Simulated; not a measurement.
**C3H4F4O (2,2,3,3-tetrafluoro-1-propanol) at CAM-B3LYP/6-31G(d) (spherical functions)**

What is the vertical singlet–triplet gap of C3H4F4O (2,2,3,3-tetrafluoro-1-propanol) at CAM-B3LYP/6-31G* (spherical functions)? 

The results are computed with an electronic-structure code.

57 further runs of the same task are left out: 1 that didn't finish, 56 set aside as unsound or not needed. Runs told in other sessions of the task aren't counted.

## 1. The structure to begin with

C3H4F4O has 12 atoms, charge 0, and is taken as a singlet. As SMILES, `OCC(F)(F)C(F)F`. The coordinates come from a PBE0-D4/def2-TZVP relaxation. This is one conformer, not always the lowest.

Bond lengths: O1–C2 1.401 Å, C2–C3 1.515 Å, C3–F4 1.348 Å, C3–F5 1.362 Å, C3–C6 1.530 Å, C6–F7 1.351 Å, C6–F8 1.345 Å, O1–H9 0.962 Å, C2–H10 1.097 Å, C2–H11 1.090 Å, C6–H12 1.093 Å. Some angles: O1–C2–C3 111.4°, C2–C3–F4 109.5°, C2–C3–F5 109.0°, C2–C3–C6 113.9°, F4–C3–F5 107.7°, F4–C3–C6 109.5°, F5–C3–C6 107.0°, C3–C6–F7 108.8°, C3–C6–F8 109.8°, F7–C6–F8 108.4°.

## 2. The energy at CAM-B3LYP/6-31G(d) (spherical functions)

The input, job.yaml:

```yaml
crystal:
  periodic: [false, false, false]
  atoms:
    - {symbol: O, position_ang: [0.219400, 1.742740, -0.684260]}
    - {symbol: C, position_ang: [0.950080, 0.567630, -0.464620]}
    - {symbol: C, position_ang: [0.229850, -0.361420, 0.491610]}
    - {symbol: F, position_ang: [0.994010, -1.447260, 0.725190]}
    - {symbol: F, position_ang: [0.046940, 0.280610, 1.679320]}
    - {symbol: C, position_ang: [-1.151250, -0.804240, 0.004940]}
    - {symbol: F, position_ang: [-1.008330, -1.466360, -1.163620]}
    - {symbol: F, position_ang: [-1.702680, -1.640700, 0.901800]}
    - {symbol: H, position_ang: [0.219230, 2.257150, 0.128140]}
    - {symbol: H, position_ang: [1.946670, 0.753620, -0.046450]}
    - {symbol: H, position_ang: [1.066080, 0.063840, -1.424720]}
    - {symbol: H, position_ang: [-1.810000, 0.054390, -0.147350]}
basis:
  gaussian:
    orbitals: 6-31G_st_-spherical.json
hamiltonian:
  xc: {name: CAM-B3LYP}
accuracy: high
output: {orbitals: {seedname: orbitals}}
```

The basis set 6-31G* is read from a file made from the Basis Set Exchange's data (not shown).

The run is started by

```console
$ dft run job.yaml --threads 1 --pin off --max-ram 3480MiB --events-out events.jsonl --progress --plain --runs-dir runs
```

Output:

```text
Warning: RAYON_NUM_THREADS=1 ignored (pool sized by the plan → 1); use --threads N
Functional definition: CAM-B3LYP
  name "CAM-B3LYP"
  parameter alpha = 0.19
  parameter beta = 0.46
  parameter omega = 0.33/bohr
  parameter ac = 0.81
  exchange = (1 - alpha - beta)*b88_x + beta*b88_x_sr(omega) + alpha*exact_x + beta*exact_x_lr(omega)
  correlation = (1 - ac)*vwn5_c + ac*lyp_c
2883 factors; integrals over basis functions are off by at most 5.0e-9 eV
482 factors; integrals over basis functions are off by at most 1.9e-9 eV
mean field evaluation 1: about -16079.9578 eV, gradient 5.4e1 eV
mean field evaluation 2: about -16078.6824 eV, gradient 6.3e1 eV
mean field evaluation 4: about -16084.6347 eV, gradient 1.6e0 eV
mean field evaluation 8: about -16084.9406 eV, gradient 1.6e-1 eV
mean field evaluation 16: about -16084.9407 eV, gradient 5.0e-5 eV
mean field -16084.94068244 eV, -591.1106673153 hartree, gradient 3.3e-8 eV, S^2 0.000000; 0 other end points of the search recorded, 0 dependent functions left out
reference -16084.94069744 eV, -591.1106678664 hartree; 33, 33 occupied and 87, 87 virtual orbitals, 2883 factors
Total energy: -16084.94069744 eV, -591.1106678664 hartree
```

It took 19 s on 1 thread of Arm Neoverse V1, shared host; peak memory 0.63 GiB.

## 3. The triplet at the same level

The input, input.yaml:

```yaml
crystal:
  periodic: [false, false, false]
  atoms:
    - {symbol: O, position_ang: [0.219400, 1.742740, -0.684260]}
    - {symbol: C, position_ang: [0.950080, 0.567630, -0.464620]}
    - {symbol: C, position_ang: [0.229850, -0.361420, 0.491610]}
    - {symbol: F, position_ang: [0.994010, -1.447260, 0.725190]}
    - {symbol: F, position_ang: [0.046940, 0.280610, 1.679320]}
    - {symbol: C, position_ang: [-1.151250, -0.804240, 0.004940]}
    - {symbol: F, position_ang: [-1.008330, -1.466360, -1.163620]}
    - {symbol: F, position_ang: [-1.702680, -1.640700, 0.901800]}
    - {symbol: H, position_ang: [0.219230, 2.257150, 0.128140]}
    - {symbol: H, position_ang: [1.946670, 0.753620, -0.046450]}
    - {symbol: H, position_ang: [1.066080, 0.063840, -1.424720]}
    - {symbol: H, position_ang: [-1.810000, 0.054390, -0.147350]}
basis:
  gaussian:
    orbitals: 6-31G_st_-spherical.json
magnetization:
  spin_polarized: true
  initial_magnetization: 2
hamiltonian:
  xc: {name: CAM-B3LYP}
accuracy: high
output: {orbitals: {seedname: orbitals}}
```

The basis set 6-31G* is read from a file made from the Basis Set Exchange's data (not shown).

The run is started by

```console
$ dft run input.yaml --threads 1 --pin off --max-ram 3480MiB --events-out events.jsonl --progress --plain --runs-dir runs
```

Output:

```text
Warning: RAYON_NUM_THREADS=1 ignored (pool sized by the plan → 1); use --threads N
[... 8 set-up lines as earlier in the session ...]
2883 factors; integrals over basis functions are off by at most 5.0e-9 eV
482 factors; integrals over basis functions are off by at most 1.9e-9 eV
mean field evaluation 1: about -16069.1458 eV, gradient 4.2e1 eV
mean field evaluation 2: about -16057.3619 eV, gradient 6.9e1 eV
mean field evaluation 4: about -16075.8812 eV, gradient 7.3e0 eV
mean field evaluation 8: about -16076.4678 eV, gradient 9.5e-1 eV
mean field evaluation 16: about -16076.8971 eV, gradient 1.1e-1 eV
mean field evaluation 32: about -16076.8973 eV, gradient 5.9e-5 eV
mean field -16076.89734308 eV, -590.8150800456 hartree, gradient 9.3e-8 eV, S^2 2.004317; 0 other end points of the search recorded, 0 dependent functions left out
reference -16076.89735875 eV, -590.8150806215 hartree; 34, 32 occupied and 86, 88 virtual orbitals, 2883 factors
Total energy: -16076.89735875 eV, -590.8150806215 hartree
```

Wall time 50 s (1 thread of Arm Neoverse V1, shared host); peak memory 0.89 GiB.

## 4. Outcome

At CAM-B3LYP/6-31G* (spherical functions):

```
                                        quantity          value
                           singlet: total energy  -591.11067 Eh
                            singlet: HOMO energy       -9.78 eV
                            singlet: LUMO energy        2.98 eV
                          singlet: HOMO–LUMO gap       12.76 eV
                           triplet: total energy  -590.81508 Eh
     triplet: HOMO energy (highest over α and β)       -2.12 eV
                                   triplet: ⟨S²⟩          2.004
vertical energy of the triplet above the singlet       8.043 eV
```

At this shape the triplet lies 8.04 eV (776 kJ/mol) above the singlet.
